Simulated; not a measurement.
# Ti (fcc type): how the settings move a single-point run

Question: which choices in the input matter for Ti (fcc type)?

Computed with an electronic-structure code (reference: DFT, PBE, norm-conserving pseudopotentials, the program's default files, scalar-relativistic, unless a step's input says otherwise).

## 1. Starting point

It takes space group Fm-3m (No. 225, cubic). Conventional cell: a = 4.001 Å, b = 4.001 Å, c = 4.001 Å, α = 90.00°, β = 90.00°, γ = 90.00°. Ti (site symmetry m-3m) is surrounded by 12 Ti at 2.83 Å.

Coordinates:

```cif
data_structure
_symmetry_space_group_name_H-M 'P 1'
_symmetry_Int_Tables_number 1
_cell_length_a 2.8293
_cell_length_b 2.8293
_cell_length_c 2.8293
_cell_angle_alpha 60.000
_cell_angle_beta 60.000
_cell_angle_gamma 60.000
_cell_volume 16.01
loop_
_atom_site_label
_atom_site_type_symbol
_atom_site_fract_x
_atom_site_fract_y
_atom_site_fract_z
_atom_site_occupancy
Ti1 Ti 0.00000 0.00000 0.00000 1
```

## 2. Baseline

input.yaml reads:

```yaml
crystal:
  lattice:
    - [0.0, 2.0005975789, 2.0005975789]
    - [2.0005975789, 0.0, 2.0005975789]
    - [2.0005975789, 2.0005975789, 0.0]
  atoms:
    - { symbol: Ti, position: [0.0, 0.0, 0.0] }
kpoints:
  mp_grid: { grid: [18, 18, 18] }
scf:
  occupations: { method: fermi_dirac, width: 0.08 }
hamiltonian:
  xc: pbe
  pseudopotentials: { kind: nc }
output:
  forces: true
  stress: true
  eigenvalues: true
```

The run is started by

```bash
$ dft run input.yaml --threads 1 --pin off --max-ram 2048MiB --backend cpu --events-out ev --progress --plain --runs-dir out
```

The main lines of its log:

```text
[...]
Basis set: ecut = 1155 eV, 1411 PW (Γ), exchange–correlation on 64×64×64 points (8 copies of the dense FFT grid, shifted against one another)
[...]
k-points: 195 of 5832
[...]
SCF iter   1: F=—  HF=-1618.396692 eV  |F-HF|=—  |Δ(HF+E_count)|=         —  Δρ=5.83e-2  dr2=4.84e-1  ethr=3.10e-3  ⟨swp⟩=6.1  Hψ=12823  notcnv=0
preconditioner: auto → none  [metal: Δε(μ)=0.022 eV  Ē_g=4.816 eV  σ=0.080 eV  W_gap=0.07  n_scr=0 (ndim 8)  ℏωp=18.6 eV  f_vac=0.000  D(μ)=1.46/eV (n_scr^D=14)]
SCF iter   2: F=—  HF=-1618.252462 eV  |F-HF|=—  |Δ(HF+E_count)|=   1.44e-1  Δρ=2.06e-2  dr2=2.54e-2  ethr=3.10e-3  ⟨swp⟩=4.0  Hψ=6074  notcnv=0
[...]
SCF iter   5: F=—  HF=-1618.245704 eV  |F-HF|=—  |Δ(HF+E_count)|=   4.17e-6  Δρ=6.11e-5  dr2=1.53e-7  ethr=2.87e-7  ⟨swp⟩=3.0  Hψ=3550  notcnv=0
SCF iter   6: F=-1618.245704 eV  HF=-1618.245704 eV  |F-HF|=3.03e-9  |Δ(HF+E_count)|=   1.17e-9  Δρ=6.89e-6  dr2=5.76e-9  ethr=8.33e-10  ⟨swp⟩=9.1  Hψ=11153  notcnv=0
[...]
SCF converged after 6 iterations
Free energy (F): -1618.245704 eV
[...]
E sigma→0 (E₀):  -1618.229231 eV
[...]
Fermi energy:    14.596464 eV
[...]
  P = ⅓ Tr σ = 10.3393 GPa (103.393 kbar)
[...]
```

Wall time 3.1 s (1 thread of Intel Xeon 6975P-C (Granite Rapids), shared host); peak memory 0.38 GiB.

## 3. Changed: ecutrho_ratio 6

input.yaml, as its differences from that of step 2:

```diff
@@ -18 +18,3 @@
   eigenvalues: true
+basis:
+  ecutrho_ratio: 6
```

The run is started by

```bash
$ dft run input.yaml --threads 1 --pin off --max-ram 2048MiB --backend cpu --events-out ev --progress --plain --runs-dir out
```

What it wrote:

```text
Engine: dft
Pseudopotentials: kind: nc
Pseudopotential: Ti, nc, valence charge 12, recommended cutoff 1155 eV (normal), Ti.nc.paw
Functional definition: PBE
  parameter kappa = 0.804
  parameter beta = 0.06672455060314922
  exchange = pbe_x(kappa = kappa, mu = beta*pi^2/3)
  correlation = pbe_c(beta = beta)
Crystal: 1 atoms, lattice volume = 16.014 Å³
Basis set: ecut = 1155 eV, 1411 PW (Γ), exchange–correlation on 80×80×80 points (8 copies of the dense FFT grid, shifted against one another)
Bands: 10, of which v1, the nominal top of the filled ones, is band 6 counted from 1 (5 counted from 0)
Symmetry: 48 space group operations
Space group: Fm-3m (ITA 225), of the structure as read, at distance tolerance 2.5e-5 Å
k-points: 195 of 5832
Non-local potential: Ti, projectors of the file, l = 0: 2, l = 1: 2, l = 2: 2
Initial density: superposition of atomic densities (chi_scale 0.1, normalization cell)
Initial wavefunctions: pseudopotential atomic-orbital guess
Functional: x = pbe(κ = 0.804, μ = 0.2195149727645171), c = pbe(β = 0.06672455060314922)
SCF iter   1: F=—  HF=-1618.396760 eV  |F-HF|=—  |Δ(HF+E_count)|=         —  Δρ=5.83e-2  dr2=4.84e-1  ethr=3.10e-3  ⟨swp⟩=6.1  Hψ=12861  notcnv=0
preconditioner: auto → none  [metal: Δε(μ)=0.022 eV  Ē_g=4.816 eV  σ=0.080 eV  W_gap=0.07  n_scr=0 (ndim 8)  ℏωp=18.6 eV  f_vac=0.000  D(μ)=1.46/eV (n_scr^D=14)]
SCF iter   2: F=—  HF=-1618.252382 eV  |F-HF|=—  |Δ(HF+E_count)|=   1.44e-1  Δρ=2.06e-2  dr2=2.53e-2  ethr=3.10e-3  ⟨swp⟩=4.0  Hψ=6101  notcnv=0
SCF iter   3: F=—  HF=-1618.245499 eV  |F-HF|=—  |Δ(HF+E_count)|=   6.88e-3  Δρ=8.42e-3  dr2=2.86e-3  ethr=2.11e-4  ⟨swp⟩=3.8  Hψ=4542  notcnv=0
SCF iter   4: F=—  HF=-1618.245708 eV  |F-HF|=—  |Δ(HF+E_count)|=   2.08e-4  Δρ=9.05e-4  dr2=3.31e-5  ethr=2.39e-5  ⟨swp⟩=1.8  Hψ=2362  notcnv=0
SCF iter   5: F=—  HF=-1618.245704 eV  |F-HF|=—  |Δ(HF+E_count)|=   3.78e-6  Δρ=6.36e-5  dr2=1.56e-7  ethr=2.76e-7  ⟨swp⟩=3.0  Hψ=3569  notcnv=0
SCF iter   6: F=-1618.245704 eV  HF=-1618.245704 eV  |F-HF|=2.55e-9  |Δ(HF+E_count)|=   1.79e-8  Δρ=7.30e-6  dr2=5.04e-9  ethr=8.33e-10  ⟨swp⟩=8.9  Hψ=11090  notcnv=0
SCF 1 converged in 6 iterations: F = -1618.245704 eV  dr2 = 5.04e-9
SCF converged after 6 iterations
Free energy (F): -1618.245704 eV
Harris-Foulkes:  -1618.245704 eV  (|F-HF|=2.55e-9)
Internal energy: -1618.212757 eV  (E = F + TS)
E sigma→0 (E₀):  -1618.229231 eV
Entropy (-TS):   -0.032947 eV (-32.947 meV/atom)
Fermi energy:    14.596468 eV
--- Per-component energies (eV) ---
  E_band       = -140.325191
  E_kinetic    = 652.889666
  E_local      = -1170.281516  (includes V_loc(G=0)·N_el)
  E_nonlocal   = 8.236145
  E_hartree    = 317.941833
  E_xc         = -238.986860
  E_vxc        = -267.050930  (∫ρ·V_xc dr)
  E_ewald      = -1188.012026
  E_smearing   = -0.032947  (= −TS)
  E_closure    = -0.000000  (closes the sum)
  Σ components = -1618.245704   (vs F -1618.245704, Δ=0.00e0)
--- Forces (eV/Å), atoms counted from 1 ---
  atom   1  Ti     0.00000000     0.00000000    -0.00000000
  max |Σ_I F_I| component: 3.08e-32 eV/Å
--- Stress (GPa, compression-positive) ---
       10.339357      -0.000000      -0.000000
       -0.000000      10.339357      -0.000000
       -0.000000      -0.000000      10.339357
  P = ⅓ Tr σ = 10.3394 GPa (103.394 kbar)
--- Band table (eV; the first three rows and the last of 195) ---
  k-point 0: bands = ["-41.9427", "-17.7167", "-17.7167", "-17.7167", "8.3513", "15.5254", "15.5254", "15.5254", "17.3521", "17.3521"]
  k-point 1: bands = ["-41.9376", "-17.7441", "-17.7200", "-17.7200", "8.4592", "15.4551", "15.5661", "15.5661", "17.3244", "17.3244"]
  k-point 2: bands = ["-41.9229", "-17.8228", "-17.7297", "-17.7297", "8.7744", "15.2645", "15.6718", "15.6718", "17.2620", "17.2620"]
  k-point 194: bands = ["-41.7151", "-18.3215", "-18.2334", "-18.0338", "12.8268", "13.8707", "14.5303", "16.9864", "18.8739", "23.1465"]
```

Wall time 3 s (1 thread of Intel Xeon 6975P-C (Granite Rapids), shared host); peak memory 0.4 GiB.

The changed input (numerical grids) leaves the energy the same to the digits printed.

## 4. All runs together

```
               run     ending  energy change  pressure (GPa)  gap (eV)  force (eV/Å)  cycles   time
         reference  converged              0            10.3      0.00          0.00       6  3.1 s
1: ecutrho_ratio 6  converged   0.0 meV/atom            10.3      0.00          0.00       6    3 s
```

Residual by cycle in the longest SCF loop of each run; runs are numbered as in the table. The quantity is the density residual dr2, in eV.

```
cycle  reference    run 1
    1      0.484    0.484
    2     0.0254   0.0253
    3    0.00286  0.00286
    4     3.4e-5   3.3e-5
    5     1.5e-7   1.6e-7
    6     5.8e-9   5.0e-9
```

What this shows: The changed input (numerical grids) leaves the energy the same to the digits printed.
